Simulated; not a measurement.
# CdHg: optical response, part 2 of 3

The task, for CdHg: relax the cell, relax to small forces and stress, compute the optical spectrum and estimate band transport.

DFT PBEsol, scalar-relativistic, plane waves, PAW. Earlier steps stand in the parts before. This is a trial structure built by rule; it need not be a known or stable form of this composition.

### 4 Relaxation repeated

Input file input.yaml:

```yaml
crystal:
  lattice:
    - [3.2285238712, 0.0, 0.0]
    - [0.0, 3.2285238712, 0.0]
    - [0.0, 0.0, 4.1647332703]
  atoms:
    - { symbol: Cd, position: [0.5, 0.5, 0.5] }
    - { symbol: Hg, position: [0.0, 0.0, 0.0] }
basis:
  ecutwfc: 420
kpoints:
  mp_grid: { grid: [14, 14, 10] }
hamiltonian:
  xc: pbesol
scf:
  occupations: { method: gaussian, width: 0.1 }
output:
  forces: true
  stress: true
  eigenvalues: true
relax:
  adjacent_minimum: "off"
  f_tol: 0.005
  max_steps: 80
  cell: { stress_tol: 0.05 }
```

What it wrote (excerpt; [...] marks lines left out):

```text
Warning: RAYON_NUM_THREADS=1 ignored (pool sized by the plan → 1); use --threads N
[...]
Pseudopotentials: kind: paw
Pseudopotential: Cd, paw, valence charge 20, recommended cutoff 420 eV (normal), Cd.paw
Pseudopotential: Hg, paw, valence charge 20, recommended cutoff 420 eV (normal), Hg.paw
Functional definition: PBEsol
[...]
Crystal: 2 atoms, lattice volume = 43.411 Å³
[...]
--- Relaxed structure (2 steps of the walk, 2 accepted, 1 SCFs on fresh bases) ---
  F+E_penalty+E_count = -21852.08125392 eV   max|allowed force component| = 1.992e-29 eV/Å   (the final SCF, on the basis selected at the relaxed cell)
  cell:  # Å, volume = 43.4335 Å³
    - [3.228276622817128, 2.764390858662474e-36, 0.0]
    - [2.764390858662474e-36, 3.228276622817128, 0.0]
    - [0.0, 0.0, 4.167577363267695]
  atoms:
    - { symbol: Cd, position: [0.5, 0.5, 0.49999999999999994] }
    - { symbol: Hg, position: [1.0485980173688076e-36, -1.256727927116218e-88, 0.0] }
```

It took 23 s on 1 thread of an x86-64 CPU, shared host; peak memory 0.53 GiB.

Relaxation path:

| step | energy from step 1 (eV/cell) | largest force component (eV/Å) | pressure (GPa) | volume (Å³) |
| --- | --- | --- | --- | --- |
| 1 | 0.0000 | 0.0000 | 0.02 | 43.41 |
| 2 | 0.0000 | 0.0000 | -0.01 | 43.43 |
| 3 | 0.0000 | 0.0000 | -0.01 | 43.43 |

Step 1 is the start. Step 3 repeats the geometry before it on a plane-wave basis chosen anew for that cell, so its energy need not be comparable with the rows above.

|  | before | after | change |
| --- | --- | --- | --- |
| a (Å) | 3.229 | 3.228 | 0.0 % |
| b (Å) | 3.229 | 3.228 | 0.0 % |
| c (Å) | 4.165 | 4.168 | +0.1 % |
| volume (Å³/atom) | 21.71 | 21.72 | +0.1 % |
| shortest distance (Å) | 3.090 | 3.091 | 0.0 % |
| space group (0.01 Å) | P4/mmm | P4/mmm | same |

Forces and stress were held to the start's 16 operations: a distortion of lower symmetry was not tested.

The cell was built by a swap of Hg by Cd on half of its sites in Hg; it need not be the stable form of this composition.

### 5 A stricter relaxation, with the smearing for a metal

Response functions are second derivatives at a minimum, so forces and stress are first brought close to zero on the mesh and occupations that the response runs use.

Input file input.yaml:

```yaml
crystal:
  lattice:
    - [3.2282766228, 0.0, 0.0]
    - [0.0, 3.2282766228, 0.0]
    - [0.0, 0.0, 4.1675773633]
  atoms:
    - { symbol: Cd, position: [0.5, 0.5, 0.5] }
    - { symbol: Hg, position: [0.0, 0.0, 0.0] }
basis:
  ecutwfc: 420
kpoints:
  mp_grid: { grid: [14, 14, 10] }
hamiltonian:
  xc: pbesol
scf:
  occupations: { method: fermi_dirac, width: 0.15 }
output:
  forces: true
  stress: true
  eigenvalues: true
relax:
  adjacent_minimum: "off"
  f_tol: 0.001
  max_steps: 60
  cell: { stress_tol: 0.01 }
```

What it wrote:

```text
Warning: RAYON_NUM_THREADS=1 ignored (pool sized by the plan → 1); use --threads N
[... 7 set-up lines as earlier in the session ...]
Crystal: 2 atoms, lattice volume = 43.434 Å³
Basis set: ecut = 420 eV, 845 PW (Γ), exchange–correlation on 48×48×60 points (8 copies of the dense FFT grid, shifted against one another)
Bands: 24, of which v1, the nominal top of the filled ones, is band 20 counted from 1 (19 counted from 0)
[... 1 set-up line as earlier in the session ...]
Space group: P4/mmm (ITA 123), of the structure as read, at distance tolerance 3.5e-5 Å
k-points: 216 of 1960
[... 10 set-up lines as earlier in the session ...]
SCF iter   1: F=—  HF=-21852.106889 eV  |F-HF|=—  |Δ(HF+E_count)|=         —  Δρ=4.73e-3  dr2=8.43e-3  ethr=1.77e-3  ⟨swp⟩=5.0  Hψ=19503  notcnv=0
preconditioner: auto → Kerker (q_TF=auto, 2.691 Å⁻¹)  [metal: Δε(μ)=0.032 eV  Ē_g=12.387 eV  σ=0.150 eV  W_gap=0.05  n_scr=14 (ndim 8)  ℏωp=27.6 eV  f_vac=0.000  D(μ)=0.69/eV (n_scr^D=2)]
SCF iter   2: F=—  HF=-21852.105101 eV  |F-HF|=—  |Δ(HF+E_count)|=   1.79e-3  Δρ=1.60e-3  dr2=1.09e-3  ethr=2.11e-5  ⟨swp⟩=2.3  Hψ=9870  notcnv=0
SCF iter   3: F=—  HF=-21852.104746 eV  |F-HF|=—  |Δ(HF+E_count)|=   3.55e-4  Δρ=5.13e-4  dr2=8.67e-5  ethr=2.73e-6  ⟨swp⟩=2.0  Hψ=7353  notcnv=0
SCF iter   4: F=—  HF=-21852.104710 eV  |F-HF|=—  |Δ(HF+E_count)|=   3.60e-5  Δρ=1.08e-4  dr2=6.36e-6  ethr=2.17e-7  ⟨swp⟩=2.4  Hψ=8276  notcnv=0
SCF iter   5: F=—  HF=-21852.104709 eV  |F-HF|=—  |Δ(HF+E_count)|=   1.27e-6  Δρ=3.39e-5  dr2=1.21e-6  ethr=1.59e-8  ⟨swp⟩=2.4  Hψ=8459  notcnv=0
SCF iter   6: F=-21852.104708 eV  HF=-21852.104708 eV  |F-HF|=5.18e-8  |Δ(HF+E_count)|=   3.30e-7  Δρ=1.22e-5  dr2=9.16e-8  ethr=2.50e-10  ⟨swp⟩=2.9  Hψ=18472  notcnv=0
SCF 1 converged in 6 iterations: F = -21852.104708 eV  dr2 = 9.16e-8
relax step   1: F+E_penalty+E_count = -21852.10470816 eV  Δ(F+E_penalty+E_count) = +0.000e0 eV  max|allowed force component| = 1.637e-29 eV/Å  Δτ_max = 0.0000 Å  P = +0.024 GPa  Ω = 43.434 Å³  (6 SCF iters, dr2 threshold 1.00e-7 eV, accepted)
Crystal: 2 atoms, lattice volume = 43.459 Å³
Basis set: ecut = 420 eV, 839 PW (Γ), exchange–correlation on 48×48×60 points (8 copies of the dense FFT grid, shifted against one another)
[... 2 set-up lines as earlier in the session ...]
iter 1 solved again at ethr=3.32e-8 eV; its pass at ethr=3.10e-3 eV (dr2=1.33e-5 eV) is discarded
SCF iter   1: F=—  HF=-21852.105406 eV  |F-HF|=—  |Δ(HF+E_count)|=         —  Δρ=2.04e-4  dr2=1.35e-5  ethr=3.32e-8  ⟨swp⟩=3.0  Hψ=29218  notcnv=0
preconditioner: auto → Kerker (q_TF=auto, 2.691 Å⁻¹)  [metal: Δε(μ)=0.031 eV  Ē_g=12.439 eV  σ=0.150 eV  W_gap=0.05  n_scr=14 (ndim 8)  ℏωp=27.6 eV  f_vac=0.000  D(μ)=0.70/eV (n_scr^D=2)]
SCF iter   2: F=—  HF=-21852.105415 eV  |F-HF|=—  |Δ(HF+E_count)|=   9.75e-6  Δρ=1.29e-4  dr2=6.05e-6  ethr=3.32e-8  ⟨swp⟩=1.0  Hψ=5184  notcnv=0
SCF iter   3: F=-21852.105414 eV  HF=-21852.105414 eV  |F-HF|=4.19e-8  |Δ(HF+E_count)|=   9.90e-7  Δρ=1.67e-5  dr2=1.26e-7  ethr=5.00e-10  ⟨swp⟩=3.0  Hψ=20122  notcnv=0
SCF 2 converged in 3 iterations: F = -21852.105414 eV  dr2 = 1.26e-7
relax step   2: F+E_penalty+E_count = -21852.10541433 eV  Δ(F+E_penalty+E_count) = -7.062e-4 eV  max|allowed force component| = 2.445e-29 eV/Å  Δτ_max = 0.0000 Å  P = -0.031 GPa  Ω = 43.459 Å³  energy of the carried Pulay correction = -6.628e-6 eV  (3 SCF iters, dr2 threshold 2.00e-7 eV, accepted)
Crystal: 2 atoms, lattice volume = 42.949 Å³
iter 1 solved again at ethr=5.29e-6 eV; its pass at ethr=3.10e-3 eV (dr2=2.12e-3 eV) is discarded
SCF iter   1: F=—  HF=-21852.107079 eV  |F-HF|=—  |Δ(HF+E_count)|=         —  Δρ=1.83e-3  dr2=1.79e-3  ethr=5.29e-6  ⟨swp⟩=2.5  Hψ=29049  notcnv=0
preconditioner: auto → Kerker (q_TF=auto, 2.696 Å⁻¹)  [metal: Δε(μ)=0.003 eV  Ē_g=12.519 eV  σ=0.150 eV  W_gap=0.01  n_scr=14 (ndim 8)  ℏωp=27.8 eV  f_vac=0.000  D(μ)=0.69/eV (n_scr^D=2)]
SCF iter   2: F=—  HF=-21852.106828 eV  |F-HF|=—  |Δ(HF+E_count)|=   2.51e-4  Δρ=1.14e-3  dr2=7.85e-4  ethr=4.48e-6  ⟨swp⟩=1.0  Hψ=5191  notcnv=0
SCF iter   3: F=—  HF=-21852.106620 eV  |F-HF|=—  |Δ(HF+E_count)|=   2.08e-4  Δρ=2.14e-4  dr2=3.82e-5  ethr=1.96e-6  ⟨swp⟩=2.1  Hψ=6078  notcnv=0
SCF iter   4: F=—  HF=-21852.106608 eV  |F-HF|=—  |Δ(HF+E_count)|=   1.29e-5  Δρ=9.54e-5  dr2=5.67e-6  ethr=9.54e-8  ⟨swp⟩=2.5  Hψ=8448  notcnv=0
SCF iter   5: F=—  HF=-21852.106606 eV  |F-HF|=—  |Δ(HF+E_count)|=   1.50e-6  Δρ=3.27e-5  dr2=7.35e-7  ethr=1.42e-8  ⟨swp⟩=2.0  Hψ=7768  notcnv=0
SCF iter   6: F=-21852.106606 eV  HF=-21852.106606 eV  |F-HF|=4.74e-8  |Δ(HF+E_count)|=   1.28e-7  Δρ=1.27e-5  dr2=8.76e-8  ethr=4.96e-10  ⟨swp⟩=5.1  Hψ=20052  notcnv=0
SCF 3 converged in 6 iterations: F = -21852.106606 eV  dr2 = 8.76e-8
relax step   3: F+E_penalty+E_count = -21852.10660588 eV  Δ(F+E_penalty+E_count) = -1.192e-3 eV  max|allowed force component| = 4.112e-29 eV/Å  Δτ_max = 0.0000 Å  P = +0.432 GPa  Ω = 42.949 Å³  energy of the carried Pulay correction = +1.221e-4 eV  (6 SCF iters, dr2 threshold 1.98e-7 eV, accepted)
Crystal: 2 atoms, lattice volume = 43.510 Å³
Basis set: ecut = 420 eV, 855 PW (Γ), exchange–correlation on 48×48×60 points (8 copies of the dense FFT grid, shifted against one another)
iter 1 solved again at ethr=2.06e-6 eV; its pass at ethr=3.10e-3 eV (dr2=8.25e-4 eV) is discarded
SCF iter   1: F=—  HF=-21852.107508 eV  |F-HF|=—  |Δ(HF+E_count)|=         —  Δρ=1.08e-3  dr2=7.95e-4  ethr=2.06e-6  ⟨swp⟩=1.8  Hψ=28491  notcnv=0
preconditioner: auto → Kerker (q_TF=auto, 2.690 Å⁻¹)  [metal: Δε(μ)=0.004 eV  Ē_g=12.453 eV  σ=0.150 eV  W_gap=0.01  n_scr=14 (ndim 8)  ℏωp=27.6 eV  f_vac=0.000  D(μ)=0.72/eV (n_scr^D=2)]
SCF iter   2: F=—  HF=-21852.107373 eV  |F-HF|=—  |Δ(HF+E_count)|=   1.35e-4  Δρ=6.27e-4  dr2=3.00e-4  ethr=1.99e-6  ⟨swp⟩=1.1  Hψ=5197  notcnv=0
SCF iter   3: F=—  HF=-21852.107287 eV  |F-HF|=—  |Δ(HF+E_count)|=   8.61e-5  Δρ=1.51e-4  dr2=2.11e-5  ethr=7.50e-7  ⟨swp⟩=2.0  Hψ=6399  notcnv=0
SCF iter   4: F=—  HF=-21852.107284 eV  |F-HF|=—  |Δ(HF+E_count)|=   3.46e-6  Δρ=5.40e-5  dr2=1.98e-6  ethr=5.28e-8  ⟨swp⟩=2.3  Hψ=6895  notcnv=0
SCF iter   5: F=—  HF=-21852.107283 eV  |F-HF|=—  |Δ(HF+E_count)|=   5.55e-7  Δρ=2.37e-5  dr2=3.01e-7  ethr=4.95e-9  ⟨swp⟩=2.0  Hψ=8395  notcnv=0
SCF iter   6: F=-21852.107283 eV  HF=-21852.107283 eV  |F-HF|=2.68e-8  |Δ(HF+E_count)|=   7.38e-8  Δρ=9.31e-6  dr2=4.37e-8  ethr=5.00e-10  ⟨swp⟩=4.7  Hψ=17648  notcnv=0
SCF 4 converged in 6 iterations: F = -21852.107283 eV  dr2 = 4.37e-8
relax step   4: F+E_penalty+E_count = -21852.10728303 eV  Δ(F+E_penalty+E_count) = -6.772e-4 eV  max|allowed force component| = 2.524e-29 eV/Å  Δτ_max = 0.0000 Å  P = -0.210 GPa  Ω = 43.510 Å³  energy of the carried Pulay correction = -2.078e-5 eV  (6 SCF iters, dr2 threshold 2.00e-7 eV, accepted)
Crystal: 2 atoms, lattice volume = 43.314 Å³
iter 1 solved again at ethr=4.58e-7 eV; its pass at ethr=3.10e-3 eV (dr2=1.83e-4 eV) is discarded
SCF iter   1: F=—  HF=-21852.107525 eV  |F-HF|=—  |Δ(HF+E_count)|=         —  Δρ=3.39e-4  dr2=8.08e-5  ethr=4.58e-7  ⟨swp⟩=2.1  Hψ=24733  notcnv=0
preconditioner: auto → Kerker (q_TF=auto, 2.692 Å⁻¹)  [metal: Δε(μ)=0.004 eV  Ē_g=12.466 eV  σ=0.150 eV  W_gap=0.01  n_scr=14 (ndim 8)  ℏωp=27.6 eV  f_vac=0.000  D(μ)=0.71/eV (n_scr^D=2)]
SCF iter   2: F=—  HF=-21852.107524 eV  |F-HF|=—  |Δ(HF+E_count)|=   9.06e-7  Δρ=1.86e-4  dr2=2.74e-5  ethr=2.02e-7  ⟨swp⟩=1.1  Hψ=5221  notcnv=0
SCF iter   3: F=—  HF=-21852.107516 eV  |F-HF|=—  |Δ(HF+E_count)|=   8.16e-6  Δρ=5.08e-5  dr2=2.37e-6  ethr=6.85e-8  ⟨swp⟩=2.0  Hψ=6306  notcnv=0
SCF iter   4: F=—  HF=-21852.107515 eV  |F-HF|=—  |Δ(HF+E_count)|=   6.18e-7  Δρ=2.12e-5  dr2=2.40e-7  ethr=5.93e-9  ⟨swp⟩=2.1  Hψ=7794  notcnv=0
SCF iter   5: F=-21852.107515 eV  HF=-21852.107515 eV  |F-HF|=1.59e-8  |Δ(HF+E_count)|=   7.04e-8  Δρ=6.20e-6  dr2=2.97e-8  ethr=3.60e-10  ⟨swp⟩=4.5  Hψ=17794  notcnv=0
SCF 5 converged in 5 iterations: F = -21852.107515 eV  dr2 = 2.97e-8
relax step   5: F+E_penalty+E_count = -21852.10751520 eV  Δ(F+E_penalty+E_count) = -2.322e-4 eV  max|allowed force component| = 1.294e-28 eV/Å  Δτ_max = 0.0000 Å  P = +0.012 GPa  Ω = 43.314 Å³  energy of the carried Pulay correction = +2.907e-5 eV  (5 SCF iters, dr2 threshold 1.44e-7 eV, accepted)
Crystal: 2 atoms, lattice volume = 43.322 Å³
iter 1 solved again at ethr=1.05e-8 eV; its pass at ethr=3.10e-3 eV (dr2=4.21e-6 eV) is discarded
SCF iter   1: F=—  HF=-21852.107503 eV  |F-HF|=—  |Δ(HF+E_count)|=         —  Δρ=2.86e-5  dr2=3.64e-7  ethr=1.05e-8  ⟨swp⟩=2.3  Hψ=24488  notcnv=0
preconditioner: auto → Kerker (q_TF=auto, 2.692 Å⁻¹)  [metal: Δε(μ)=0.019 eV  Ē_g=12.471 eV  σ=0.150 eV  W_gap=0.03  n_scr=14 (ndim 8)  ℏωp=27.6 eV  f_vac=0.000  D(μ)=0.71/eV (n_scr^D=2)]
SCF iter   2: F=—  HF=-21852.107516 eV  |F-HF|=—  |Δ(HF+E_count)|=   1.33e-5  Δρ=1.74e-5  dr2=1.58e-7  ethr=9.09e-10  ⟨swp⟩=1.1  Hψ=5208  notcnv=0
SCF iter   3: F=—  HF=-21852.107516 eV  |F-HF|=—  |Δ(HF+E_count)|=   4.23e-8  Δρ=3.99e-6  dr2=1.57e-8  ethr=3.95e-10  ⟨swp⟩=2.3  Hψ=7077  notcnv=0
SCF iter   4: F=-21852.107516 eV  HF=-21852.107516 eV  |F-HF|=1.00e-9  |Δ(HF+E_count)|=   4.84e-9  Δρ=1.53e-6  dr2=1.86e-9  ethr=4.70e-12  ⟨swp⟩=2.8  Hψ=18858  notcnv=0
SCF 6 converged in 4 iterations: F = -21852.107516 eV  dr2 = 1.86e-9
relax step   6: F+E_penalty+E_count = -21852.10751610 eV  Δ(F+E_penalty+E_count) = -9.064e-7 eV  max|allowed force component| = 5.522e-30 eV/Å  Δτ_max = 0.0000 Å  P = -0.000 GPa  Ω = 43.322 Å³  energy of the carried Pulay correction = +2.713e-5 eV  (4 SCF iters, dr2 threshold 1.88e-9 eV, accepted)
[... 1 set-up line as earlier in the session ...]
iter 1 solved again at ethr=3.42e-9 eV; its pass at ethr=3.10e-3 eV (dr2=1.37e-6 eV) is discarded
SCF iter   1: F=—  HF=-21852.107417 eV  |F-HF|=—  |Δ(HF+E_count)|=         —  Δρ=2.31e-4  dr2=7.33e-7  ethr=3.42e-9  ⟨swp⟩=3.9  Hψ=33888  notcnv=0
preconditioner: auto → Kerker (q_TF=auto, 2.692 Å⁻¹)  [metal: Δε(μ)=0.019 eV  Ē_g=12.470 eV  σ=0.150 eV  W_gap=0.03  n_scr=14 (ndim 8)  ℏωp=27.6 eV  f_vac=0.000  D(μ)=0.71/eV (n_scr^D=2)]
SCF iter   2: F=—  HF=-21852.107444 eV  |F-HF|=—  |Δ(HF+E_count)|=   2.67e-5  Δρ=1.18e-4  dr2=1.96e-7  ethr=1.83e-9  ⟨swp⟩=1.0  Hψ=5188  notcnv=0
SCF iter   3: F=—  HF=-21852.107451 eV  |F-HF|=—  |Δ(HF+E_count)|=   6.51e-6  Δρ=1.79e-6  dr2=5.66e-10  ethr=4.89e-10  ⟨swp⟩=2.6  Hψ=8323  notcnv=0
SCF iter   4: F=—  HF=-21852.107451 eV  |F-HF|=—  |Δ(HF+E_count)|=  9.46e-11  Δρ=7.80e-7  dr2=1.38e-10  ethr=1.41e-12  ⟨swp⟩=2.0  Hψ=8748  notcnv=0
SCF iter   5: F=—  HF=-21852.107451 eV  |F-HF|=—  |Δ(HF+E_count)|=  1.38e-10  Δρ=1.68e-7  dr2=2.51e-11  ethr=3.46e-13 (applied; sched 1.00e-12)  ⟨swp⟩=2.0  Hψ=5633  notcnv=0
SCF iter   6: F=—  HF=-21852.107451 eV  |F-HF|=—  |Δ(HF+E_count)|=  3.64e-12  Δρ=6.27e-8  dr2=3.78e-12  ethr=6.29e-14 (applied; sched 1.00e-12)  ⟨swp⟩=1.9  Hψ=5567  notcnv=0
SCF iter   7: F=-21852.107451 eV  HF=-21852.107451 eV  |F-HF|=3.64e-12  |Δ(HF+E_count)|=  3.64e-12  Δρ=1.39e-8  dr2=1.29e-13  ethr=1.00e-12  ⟨swp⟩=4.6  Hψ=17605  notcnv=0
SCF 7 converged in 7 iterations: F = -21852.107451 eV  dr2 = 1.29e-13
relax step   7: F+E_penalty+E_count = -21852.10745066 eV  Δ(F+E_penalty+E_count) = +6.545e-5 eV  max|allowed force component| = 9.762e-30 eV/Å  Δτ_max = 0.0000 Å  P = -0.002 GPa  Ω = 43.322 Å³  stress off target by 3.71e-3 GPa  SCF on the basis re-selected at this cell (its energy is not comparable with the rows above)  (7 SCF iters)
basis re-selected at this cell: Δ(F+E_penalty+E_count) = +6.545e-5 eV, ΔP = -0.002 GPa vs the last step (what re-selecting the basis moved, of the pressure what is left beyond the Pulay correction that the steps carried, after the strain that the cell walked since its last selection, with what the two solves' SCF thresholds leave and, on support functions, any second-order correction that the steps lacked; it is no measure of the basis error at this ecutwfc). This SCF's stress stands 3.71e-3 GPa from its target on what of the cell is left free (relax.cell.stress_tol is 1.00e-2 GPa) and its largest allowed force component is 9.76e-30 eV/Å (relax.f_tol is 1.00e-3 eV/Å): within both
SCF converged after 7 iterations
Free energy (F): -21852.107451 eV
Harris-Foulkes:  -21852.107451 eV  (|F-HF|=3.64e-12)
Internal energy: -21852.056085 eV  (E = F + TS)
E sigma→0 (E₀):  -21852.081768 eV
Entropy (-TS):   -0.051365 eV (-25.683 meV/atom)
Fermi energy:    15.495616 eV
--- Per-component energies (eV) ---
  E_band       = -755.490503
  E_kinetic    = 1109.451655
  E_local      = -5283.231921  (includes V_loc(G=0)·N_el)
  E_nonlocal   = 110.959017
  E_hartree    = 2386.733668
  E_xc         = -395.302130
  E_vxc        = -483.928652  (∫ρ·V_xc dr)
  E_paw        = -13813.484499  (= ΣΔE_a)
  E_vpaw       = -982.208822  (= ΣTr[D̂ρ^β])
  E_aug_tail   = 0.000889  (compensation charges beyond the density's cutoff)
  E_ewald      = -5967.853375
  E_core_change = 0.670611  (= ΣΔE_core)
  E_smearing   = -0.051365  (= −TS)
  E_closure    = -0.000000  (closes the sum)
  Σ components = -21852.107451   (vs F -21852.107451, Δ=0.00e0)
--- Forces (eV/Å), atoms counted from 1 ---
  atom   1  Cd     0.00000000     0.00000000     0.00000000
  atom   2  Hg    -0.00000000    -0.00000000     0.00000000
  max |Σ_I F_I| component: 1.83e-29 eV/Å
--- Stress (GPa, compression-positive) ---
       -0.001433       0.000000       0.000000
        0.000000      -0.001433       0.000000
        0.000000       0.000000      -0.003710
  P = ⅓ Tr σ = -0.0022 GPa (-0.022 kbar)
--- Band table (eV; the first three rows and the last of 216) ---
  k-point 0: bands = ["-99.7723", "-87.2591", "-48.3428", "-48.3398", "-48.3398", "-48.1590", "-48.1326", "-48.1326", "5.9879", "6.0450", "6.1824", "6.7337", "6.7337", "7.0434", "7.6788", "8.1578", "8.9268", "8.9268", "9.0428", "15.1046", "17.2191", "21.8502", "21.8502", "26.4656"]
  k-point 1: bands = ["-99.7723", "-87.2591", "-48.3426", "-48.3397", "-48.3397", "-48.1593", "-48.1326", "-48.1326", "6.0561", "6.0662", "6.2183", "6.7460", "6.7460", "7.0464", "7.6647", "8.1458", "8.8987", "8.8987", "9.0386", "14.0981", "18.3781", "21.9987", "21.9987", "26.4754"]
  k-point 2: bands = ["-99.7723", "-87.2591", "-48.3420", "-48.3396", "-48.3396", "-48.1600", "-48.1328", "-48.1328", "6.0860", "6.2147", "6.3960", "6.7795", "6.7795", "7.0545", "7.6269", "8.1228", "8.8241", "8.8241", "9.0277", "12.6110", "20.3210", "22.4344", "22.4344", "26.5154"]
  k-point 215: bands = ["-99.7713", "-87.2576", "-48.3537", "-48.3537", "-48.3380", "-48.1584", "-48.1542", "-48.1542", "6.2528", "6.4709", "6.4709", "6.9994", "7.3590", "7.5571", "7.8869", "7.8869", "8.7866", "9.4898", "15.6690", "17.3318", "17.7121", "17.7121", "18.2177", "18.2177"]
--- Relaxed structure (6 steps of the walk, 6 accepted, 1 SCFs on fresh bases) ---
  F+E_penalty+E_count = -21852.10745066 eV   max|allowed force component| = 9.762e-30 eV/Å   (the final SCF, on the basis selected at the relaxed cell)
  cell:  # Å, volume = 43.3216 Å³
    - [3.171984686820473, 3.5375248953672376e-34, 0.0]
    - [3.5375248953672376e-34, 3.171984686820473, 0.0]
    - [0.0, 0.0, 4.30568074836591]
  atoms:
    - { symbol: Cd, position: [0.5, 0.5, 0.49999999999999994] }
    - { symbol: Hg, position: [-4.66079256785469e-37, 2.796475540712814e-36, 0.0] }
```

It took 52 s on 1 thread of an x86-64 CPU, shared host; peak memory 0.52 GiB.

Relaxation path:

```csv
step,E - E(step 1) (eV/cell),largest force component (eV/Å),pressure (GPa),volume (Å³)
1,0.0000,0.0000,0.02,43.43
2,-0.0007,0.0000,-0.03,43.46
3,-0.0019,0.0000,0.43,42.95
4,-0.0026,0.0000,-0.21,43.51
5,-0.0028,0.0000,0.01,43.31
6,-0.0028,0.0000,0.00,43.32
7,-0.0027,0.0000,0.00,43.32
```

Step 1 is the start. Step 7 repeats the geometry before it on a plane-wave basis chosen anew for that cell, so its energy need not be comparable with the rows above.

|  | before | after | change |
| --- | --- | --- | --- |
| a (Å) | 3.228 | 3.172 | -1.7 % |
| b (Å) | 3.228 | 3.172 | -1.7 % |
| c (Å) | 4.168 | 4.306 | +3.3 % |
| volume (Å³/atom) | 21.72 | 21.66 | -0.3 % |
| shortest distance (Å) | 3.091 | 3.109 | +0.6 % |
| space group (0.01 Å) | P4/mmm | P4/mmm | same |

Forces and stress were held to the start's 16 operations: a distortion of lower symmetry was not tested.

(Continued in part 3 of 3.)
